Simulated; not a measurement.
**CdP2C (II-IV-V2 ordering on zincblende lattice): optics runs under varied settings**

Which of these optics inputs for CdP2C (II-IV-V2 ordering on zincblende lattice) end well? Each is run as it stands.

Program: an electronic-structure code. Level of theory: plane waves, PAW; the settings change from run to run, as each input shows. These are calculated values, not measurements.

3 further runs of the same task are left out: 3 that didn't finish.

### 1 The starting structure

The structure is trigonal, space group R3m (No. 160). Conventional cell: a = 2.877 Å, b = 2.877 Å, c = 26.747 Å, α = 90.00°, β = 90.00°, γ = 120.00°. Around Cd (site symmetry 3m) lie 6 Cd at 2.88 Å and 1 P at 3.00 Å. C (site symmetry 3m) is surrounded by 4 P at 1.86 Å. P (site symmetry 3m) has 1 C at 1.86 Å as nearest neighbours. P (site symmetry 3m) has 3 C at 1.86 Å as nearest neighbours.

As a file:

```cif
data_structure
_symmetry_space_group_name_H-M 'R3m:H'
_symmetry_Int_Tables_number 160
_cell_length_a 2.8774
_cell_length_b 2.8774
_cell_length_c 26.7471
_cell_angle_alpha 90.000
_cell_angle_beta 90.000
_cell_angle_gamma 120.000
_cell_volume 191.79
loop_
_atom_site_label
_atom_site_type_symbol
_atom_site_symmetry_multiplicity
_atom_site_Wyckoff_symbol
_atom_site_fract_x
_atom_site_fract_y
_atom_site_fract_z
_atom_site_occupancy
Cd1 Cd 3 a 0.00000 0.00000 0.02871 1
C1 C 3 a 0.33333 0.66667 0.17216 1
P1 P 3 a 0.33333 0.66667 0.24172 1
P2 P 3 a 0.00000 0.00000 0.14075 1
```

The cell was relaxed beforehand with r2SCAN; those runs aren't shown.

For scale, an earlier run with the standard settings (PBE, 8×8×8, gaussian width 0.1 eV, scissors 0 eV) gave tallest peak of ε₂: 20.5 at 2.35 eV.

### 2 Input 1

Contents of input.yaml:

```yaml
crystal:
  lattice:
    - [1.4387227073, 0.8306469424, 8.9156917135]
    - [-1.4387227073, 0.8306469424, 8.9156917135]
    - [0.0, -1.6612938847, 8.9156917135]
  atoms:
    - { symbol: Cd, position: [0.9712949365, -0.0287050635, -0.0287050635] }
    - { symbol: C, position: [0.4945106619, 0.4945106619, 0.4945106619] }
    - { symbol: P, position: [0.4249440817, 0.4249440817, 0.4249440817] }
    - { symbol: P, position: [0.85925032, 0.85925032, 0.85925032] }
kpoints:
  mp_grid: { grid: [1, 1, 1] }
hamiltonian:
  xc: r2scan
scf:
  occupations: { method: fermi_dirac, width: 0.02 }
output:
  optics:
    e_range: [0.5, 20]
    de: 0.05
    sigma: 0.15
    scissors: 0
    scheme: fermi_dirac
    drude_damping: 0.02
    bands: auto
```

The run is started by

```bash
$ dft run input.yaml --threads 4 --pin off --max-ram 3686MiB --backend cpu --events-out ev --progress --plain --runs-dir out
```

Log:

```text
Warning: RAYON_NUM_THREADS=4 ignored (pool sized by the plan → 4); use --threads N
basis.fft_grid_basis auto: the FFT boxes are laid along the combinations [[1, 0, -1], [0, 1, -1], [0, 0, 1]] of the cell's own vectors, 2.877, 2.877 and 9.069 Å long. The dense box has 24×24×72 points. Along the cell's own vectors, as sized, it would have 72×72×72, 9.00 times as many. Of the 6 symmetry operations that the crystal satisfies within crystal.symmetry.tolerance (time reversal apart; of a slab, those that keep its plane) the dense box along the cell's own vectors carries 6, and the one as laid loses 4 of those. basis.fft_grid_basis: typed keeps the cell's own vectors: state it where this run's energies or levels are differenced outside the engine with another run's, or held beside a run that keeps those vectors.
Engine: dft, aarch64-unknown-linux-gnu
Pseudopotentials: kind: paw
Pseudopotential: Cd, paw, valence charge 20, recommended cutoff 500 eV (meta_gga), Cd.paw
Pseudopotential: C, paw, valence charge 4, recommended cutoff 500 eV (meta_gga), C.paw
Pseudopotential: P, paw, valence charge 5, recommended cutoff 500 eV (meta_gga), P.paw
Functional definition: r2SCAN
  parameter k0 = 0.174
  parameter k1 = 0.065
  parameter a1 = 4.9479
  exchange = r2scan_x(k0 = k0, k1 = k1, a1 = a1)
  correlation = r2scan_c
Crystal: 4 atoms, lattice volume = 63.929 Å³
Basis set: ecut = 500 eV, 1617 PW (Γ), FFT grids on a1−a3, a2−a3, a3, exchange–correlation on 96×96×288 points (64 copies of the dense FFT grid, shifted against one another)
Bands: 21, of which v1, the nominal top of the filled ones, is band 17 counted from 1 (16 counted from 0)
Symmetry: 6 space group operations
Space group: R3m (ITA 160), of the structure as read, at distance tolerance 4.0e-5 Å
k-points: 1
Non-local potential: Cd, projectors of the file, l = 0: 3, l = 1: 2, l = 2: 2, l = 3: 1
Non-local potential: C, projectors of the file, l = 0: 2, l = 1: 2, l = 2: 1
Non-local potential: P, projectors of the file, l = 0: 2, l = 1: 2, l = 2: 2
PAW form: soft (Blöchl's): semilocal exchange-correlation on the pseudo side does not see the compensation charge
PAW frozen core: Cd, regenerated for the run's functional (the file was generated under x = pbe(κ = 0.804, μ = 0.2195149727645171), c = pbe(β = 0.06672455060314922))
PAW frozen core: C, regenerated for the run's functional (the file was generated under x = pbe(κ = 0.804, μ = 0.2195149727645171), c = pbe(β = 0.06672455060314922))
PAW frozen core: P, regenerated for the run's functional (the file was generated under x = pbe(κ = 0.804, μ = 0.2195149727645171), c = pbe(β = 0.06672455060314922))
PAW one-centre angular grid: Cd, 590 points (default); XC on 160 Gauss nodes
PAW one-centre angular grid: C, 302 points (default); XC on 239 of its mesh's 2573 points in the sphere
PAW one-centre angular grid: P, 302 points (default); XC on 160 Gauss nodes
Initial density: superposition of atomic densities (neutral atoms: chi_scale 0, normalization atom), corrected by the library's trained network
Initial wavefunctions: pseudopotential atomic-orbital guess
Functional: x = r2scan, c = r2scan; τ floored in thin density (d = 2e-4 eV/Å³)
SCF iter   1: F=—  HF=-10031.588023 eV  |F-HF|=—  |Δ(HF+E_count)|=         —  Δρ=1.03e-1  dr2=3.28e1  dr2_τ=1.18e0  ethr=1.77e-3  ⟨swp⟩=8.0  Hψ=127  notcnv=0
preconditioner: auto → none  [insulator: Δε(μ)=1.643 eV  Ē_g=12.200 eV  σ=0.020 eV  W_gap=1.00  n_scr=6 (ndim 8)  ℏωp=23.7 eV  f_vac=0.000  D(μ)=0.00/eV (n_scr^D=0)  ε∞_Penn≈4.8]
SCF iter   2: F=—  HF=-10080.057429 eV  |F-HF|=—  |Δ(HF+E_count)|=    4.85e1  Δρ=7.36e-1  dr2=2.02e3  dr2_τ=1.57e1  ethr=1.77e-3  ⟨swp⟩=23.0  Hψ=176  notcnv=0  recentre
SCF iter   3: F=—  HF=-10030.656564 eV  |F-HF|=—  |Δ(HF+E_count)|=    4.94e1  Δρ=8.66e-2  dr2=2.77e1  dr2_τ=7.88e-2  ethr=1.77e-3  ⟨swp⟩=7.0  Hψ=147  notcnv=0
SCF iter   4: F=—  HF=-10028.618956 eV  |F-HF|=—  |Δ(HF+E_count)|=    2.04e0  Δρ=7.60e-2  dr2=1.53e1  dr2_τ=8.19e-2  ethr=1.77e-3  ⟨swp⟩=5.0  Hψ=43  notcnv=0
SCF iter   5: F=—  HF=-10027.790991 eV  |F-HF|=—  |Δ(HF+E_count)|=   8.28e-1  Δρ=7.19e-2  dr2=5.37e0  dr2_τ=1.95e-1  ethr=1.77e-3  ⟨swp⟩=4.0  Hψ=53  notcnv=0
SCF iter   6: F=—  HF=-10028.475729 eV  |F-HF|=—  |Δ(HF+E_count)|=   6.85e-1  Δρ=7.44e-2  dr2=2.31e1  dr2_τ=2.68e-1  ethr=1.77e-3  ⟨swp⟩=6.0  Hψ=83  notcnv=0  recentre
SCF iter   7: F=—  HF=-10027.916129 eV  |F-HF|=—  |Δ(HF+E_count)|=   5.60e-1  Δρ=6.33e-2  dr2=5.84e0  dr2_τ=5.45e-2  ethr=1.77e-3  ⟨swp⟩=6.0  Hψ=83  notcnv=0
SCF iter   8: F=—  HF=-10027.704167 eV  |F-HF|=—  |Δ(HF+E_count)|=   2.12e-1  Δρ=4.62e-2  dr2=3.90e0  dr2_τ=3.94e-2  ethr=1.77e-3  ⟨swp⟩=2.0  Hψ=33  notcnv=0
SCF iter   9: F=—  HF=-10027.513518 eV  |F-HF|=—  |Δ(HF+E_count)|=   1.91e-1  Δρ=5.74e-2  dr2=7.39e0  dr2_τ=1.07e-1  ethr=1.77e-3  ⟨swp⟩=6.0  Hψ=41  notcnv=0
SCF iter  10: F=—  HF=-10027.410752 eV  |F-HF|=—  |Δ(HF+E_count)|=   1.03e-1  Δρ=1.22e-2  dr2=1.59e-1  dr2_τ=3.48e-2  ethr=1.77e-3  ⟨swp⟩=2.0  Hψ=31  notcnv=0
SCF iter  11: F=—  HF=-10027.445700 eV  |F-HF|=—  |Δ(HF+E_count)|=   3.49e-2  Δρ=1.14e-2  dr2=1.77e-1  dr2_τ=1.72e-3  ethr=4.67e-4  ⟨swp⟩=3.0  Hψ=37  notcnv=0
SCF iter  12: F=—  HF=-10027.454065 eV  |F-HF|=—  |Δ(HF+E_count)|=   8.36e-3  Δρ=1.00e-2  dr2=1.79e-1  dr2_τ=1.61e-3  ethr=4.67e-4  ⟨swp⟩=2.0  Hψ=22  notcnv=0
SCF iter  13: F=—  HF=-10027.451730 eV  |F-HF|=—  |Δ(HF+E_count)|=   2.33e-3  Δρ=8.80e-3  dr2=1.47e-1  dr2_τ=1.71e-3  ethr=4.67e-4  ⟨swp⟩=1.0  Hψ=29  notcnv=0
SCF iter  14: F=—  HF=-10027.446593 eV  |F-HF|=—  |Δ(HF+E_count)|=   5.14e-3  Δρ=7.89e-3  dr2=1.26e-1  dr2_τ=1.53e-3  ethr=4.32e-4  ⟨swp⟩=1.0  Hψ=21  notcnv=0
SCF iter  15: F=—  HF=-10027.442669 eV  |F-HF|=—  |Δ(HF+E_count)|=   3.92e-3  Δρ=7.51e-3  dr2=1.10e-1  dr2_τ=1.54e-3  ethr=3.70e-4  ⟨swp⟩=1.0  Hψ=21  notcnv=0
SCF iter  16: F=—  HF=-10027.438371 eV  |F-HF|=—  |Δ(HF+E_count)|=   4.30e-3  Δρ=6.54e-3  dr2=8.31e-2  dr2_τ=1.16e-3  ethr=3.25e-4  ⟨swp⟩=1.0  Hψ=21  notcnv=0
SCF iter  17: F=—  HF=-10027.432857 eV  |F-HF|=—  |Δ(HF+E_count)|=   5.51e-3  Δρ=5.81e-3  dr2=6.35e-2  dr2_τ=9.04e-4  ethr=2.45e-4  ⟨swp⟩=1.0  Hψ=21  notcnv=0
SCF iter  18: F=—  HF=-10027.428043 eV  |F-HF|=—  |Δ(HF+E_count)|=   4.81e-3  Δρ=4.35e-3  dr2=3.00e-2  dr2_τ=1.79e-4  ethr=1.87e-4  ⟨swp⟩=3.0  Hψ=29  notcnv=0
SCF iter  19: F=—  HF=-10027.431850 eV  |F-HF|=—  |Δ(HF+E_count)|=   3.81e-3  Δρ=1.12e-2  dr2=2.63e-1  dr2_τ=4.44e-3  ethr=8.82e-5  ⟨swp⟩=4.0  Hψ=39  notcnv=0  recentre
SCF iter  20: F=—  HF=-10027.427705 eV  |F-HF|=—  |Δ(HF+E_count)|=   4.15e-3  Δρ=4.16e-3  dr2=3.34e-2  dr2_τ=5.00e-4  ethr=8.82e-5  ⟨swp⟩=4.0  Hψ=31  notcnv=0
SCF iter  21: F=—  HF=-10027.425975 eV  |F-HF|=—  |Δ(HF+E_count)|=   1.73e-3  Δρ=4.69e-3  dr2=4.12e-2  dr2_τ=6.75e-4  ethr=8.82e-5  ⟨swp⟩=2.0  Hψ=32  notcnv=0
SCF iter  22: F=—  HF=-10027.424931 eV  |F-HF|=—  |Δ(HF+E_count)|=   1.04e-3  Δρ=1.12e-3  dr2=2.08e-3  dr2_τ=2.79e-4  ethr=8.82e-5  ⟨swp⟩=2.0  Hψ=22  notcnv=0
SCF iter  23: F=—  HF=-10027.424962 eV  |F-HF|=—  |Δ(HF+E_count)|=   3.12e-5  Δρ=8.62e-4  dr2=1.30e-3  dr2_τ=5.71e-6  ethr=6.10e-6  ⟨swp⟩=2.0  Hψ=22  notcnv=0
SCF iter  24: F=—  HF=-10027.425088 eV  |F-HF|=—  |Δ(HF+E_count)|=   1.26e-4  Δρ=1.69e-3  dr2=5.53e-3  dr2_τ=1.03e-4  ethr=3.81e-6  ⟨swp⟩=3.0  Hψ=25  notcnv=0  recentre
SCF iter  25: F=—  HF=-10027.424922 eV  |F-HF|=—  |Δ(HF+E_count)|=   1.67e-4  Δρ=5.68e-4  dr2=6.27e-4  dr2_τ=1.27e-5  ethr=3.81e-6  ⟨swp⟩=1.0  Hψ=21  notcnv=0
SCF iter  26: F=—  HF=-10027.424919 eV  |F-HF|=—  |Δ(HF+E_count)|=   2.93e-6  Δρ=3.06e-4  dr2=1.79e-4  dr2_τ=6.77e-7  ethr=1.84e-6  ⟨swp⟩=1.0  Hψ=21  notcnv=0
SCF iter  27: F=—  HF=-10027.424916 eV  |F-HF|=—  |Δ(HF+E_count)|=   3.03e-6  Δρ=5.52e-5  dr2=4.34e-6  dr2_τ=6.35e-8  ethr=5.26e-7  ⟨swp⟩=1.0  Hψ=21  notcnv=0
SCF iter  28: F=—  HF=-10027.424877 eV  |F-HF|=—  |Δ(HF+E_count)|=   3.84e-5  Δρ=2.82e-5  dr2=2.98e-6  dr2_τ=2.88e-8  ethr=1.28e-8  ⟨swp⟩=2.0  Hψ=28  notcnv=0
SCF iter  29: F=—  HF=-10027.424899 eV  |F-HF|=—  |Δ(HF+E_count)|=   2.21e-5  Δρ=1.93e-5  dr2=1.49e-6  dr2_τ=1.78e-8  ethr=8.78e-9  ⟨swp⟩=3.0  Hψ=25  notcnv=0
SCF iter  30: F=—  HF=-10027.424899 eV  |F-HF|=—  |Δ(HF+E_count)|=   5.75e-8  Δρ=1.11e-5  dr2=5.02e-7  dr2_τ=9.72e-10  ethr=4.40e-9  ⟨swp⟩=1.0  Hψ=21  notcnv=0
SCF iter  31: F=—  HF=-10027.424899 eV  |F-HF|=—  |Δ(HF+E_count)|=   6.77e-9  Δρ=5.19e-6  dr2=5.60e-8  dr2_τ=1.35e-9  ethr=1.48e-9  ⟨swp⟩=3.0  Hψ=25  notcnv=0
SCF iter  32: F=—  HF=-10027.424899 eV  |F-HF|=—  |Δ(HF+E_count)|=   1.71e-9  Δρ=3.65e-6  dr2=4.63e-8  dr2_τ=3.53e-10  ethr=1.65e-10  ⟨swp⟩=2.0  Hψ=22  notcnv=0
SCF iter  33: F=—  HF=-10027.424899 eV  |F-HF|=—  |Δ(HF+E_count)|=   1.73e-9  Δρ=3.69e-7  dr2=7.66e-11  dr2_τ=9.90e-12  ethr=1.36e-10  ⟨swp⟩=3.0  Hψ=23  notcnv=0
SCF iter  34: F=—  HF=-10027.424899 eV  |F-HF|=—  |Δ(HF+E_count)|=  2.00e-11  Δρ=2.51e-7  dr2=1.38e-10  dr2_τ=3.67e-12  ethr=1.00e-12  ⟨swp⟩=3.0  Hψ=37  notcnv=0
SCF iter  35: F=—  HF=-10027.424899 eV  |F-HF|=—  |Δ(HF+E_count)|=  7.28e-12  Δρ=7.90e-8  dr2=1.37e-11  dr2_τ=2.46e-13  ethr=1.00e-12  ⟨swp⟩=1.0  Hψ=21  notcnv=0
SCF iter  36: F=—  HF=-10027.424899 eV  |F-HF|=—  |Δ(HF+E_count)|=    0.00e0  Δρ=6.97e-8  dr2=1.97e-11  dr2_τ=1.74e-13  ethr=1.00e-12  ⟨swp⟩=4.0  Hψ=44  notcnv=0
SCF iter  37: F=-10027.424899 eV  HF=-10027.424899 eV  |F-HF|=3.64e-12  |Δ(HF+E_count)|=    0.00e0  Δρ=2.29e-8  dr2=1.58e-12  dr2_τ=8.28e-15  ethr=1.00e-12  ⟨swp⟩=3.0  Hψ=52  notcnv=0
SCF 1 converged in 37 iterations: F = -10027.424899 eV  dr2 = 1.58e-12
NSCF: frozen V_eff on 1 k-points
Optics k sum: 0 of 1 k-points
[...]
NSCF: frozen V_eff on 1 k-points
Optics k sum: 0 of 1 k-points
[...]
WARN: output.optics: on 2 of the rows wanted, those up to 35.212 eV, the interband eps1 + i eps2 is not bounded in the bands left out, and is left empty along some axis. In full: what the bands over the 73 summed would add to the interband eps1 and eps2 is held between a lower and an upper bound (8 Lanczos steps). eps1_interband and eps2_interband are given on every row as the summed bands alone make them. Along an axis, on a row where the two bounds hold the interband eps1 + i eps2 to 0.5 % of its modulus, its cells (eps1_interband_completed, eps2_interband_completed) are given (a cell that is left empty reads nan in the table and null in the record). The two bounds hold it so along every axis on 389 of the 391 rows up to 20.000 eV; on the other 2, the lowest at 4.150 eV, those cells are left empty along some axis; the steps ended with no row wanted left that a further step could bound, as where the summed bands' own error is too great, or, of a sum inside the cells of its k-points, where these part, or are assumed to part, too far in what the bands left out add (a denser output.optics.nscf_kmesh narrows that). The run works to bound the rows up to 35.212 eV and no higher ones: a row over that energy may be left empty with no warning. To have the run work for it, set output.optics.bands.spectra_wanted_up_to to a higher energy. To bound the rows up to 35.212 eV, whichever of them the table shows (the first pass's bands fell short of that, or broke a premise of the two bounds), the run solved the spectra's band pass at 66 and 73 bands: the last count reaches them. The weight of the carriers is refused (intraband_term gives the reason, in the table's head and in the record), so that no loss function is formed; output.optics, Limitations, says what can help. Bounded is said of the bands left out alone, which are those that the basis at basis.ecutwfc holds: it says nothing of that cutoff, of the k-point mesh, of what the sum inside its cells errs by (eps2_relative_error), of the factors of all_electron_strengths, nor of how far the SCF is converged
SCF converged after 37 iterations
Free energy (F): -10027.424899 eV
Harris-Foulkes:  -10027.424899 eV  (|F-HF|=3.64e-12)
Internal energy: -10027.363440 eV  (E = F + TS)
E sigma→0 (E₀):  -10027.394169 eV
Entropy (-TS):   -0.061460 eV (-15.365 meV/atom)
Fermi energy:    13.549451 eV
--- Per-component energies (eV) ---
  E_band       = -402.061882
  E_kinetic    = 762.776556
  E_local      = -5012.537533  (includes V_loc(G=0)·N_el)
  E_nonlocal   = 119.479841
  E_hartree    = 2364.756393
  E_xc         = -335.431225
  E_vxc        = -446.390086  (∫ρ·V_xc dr)
  E_paw        = -5357.359943  (= ΣΔE_a)
  E_vpaw       = -582.520983  (= ΣTr[D̂ρ^β])
  E_aug_tail   = 0.000014  (compensation charges beyond the density's cutoff)
  E_vtau       = 27.617502  (kinetic-family band-sum trace: ∫τ·v_τ [+ j·A + Jᵃ·Aᵃ] dr)
  E_ewald      = -2568.276314
  E_core_change = -0.771229  (= ΣΔE_core)
  E_smearing   = -0.061460  (= −TS)
  E_closure    = 0.000000  (closes the sum)
  Σ components = -10027.424899   (vs F -10027.424899, Δ=0.00e0)
--- Band table (eV) ---
  k-point 0: bands = ["-92.3449", "-52.5052", "-52.4162", "-52.4162", "-9.0413", "-4.7405", "0.7955", "3.1771", "3.9553", "3.9553", "4.7440", "4.7440", "5.5224", "6.8407", "7.5729", "7.5729", "13.5508", "13.5508", "13.6158", "15.0511", "15.0846"]
```

Wall time 13 s (4 threads of Arm Neoverse V2, shared host); peak memory 0.7 GiB.

What is wrong: The run ended without an error, but left no usable result. The mesh is a single k point. To mend it, use a mesh like that of the sound run.

(Continued in part 2 of 2.)
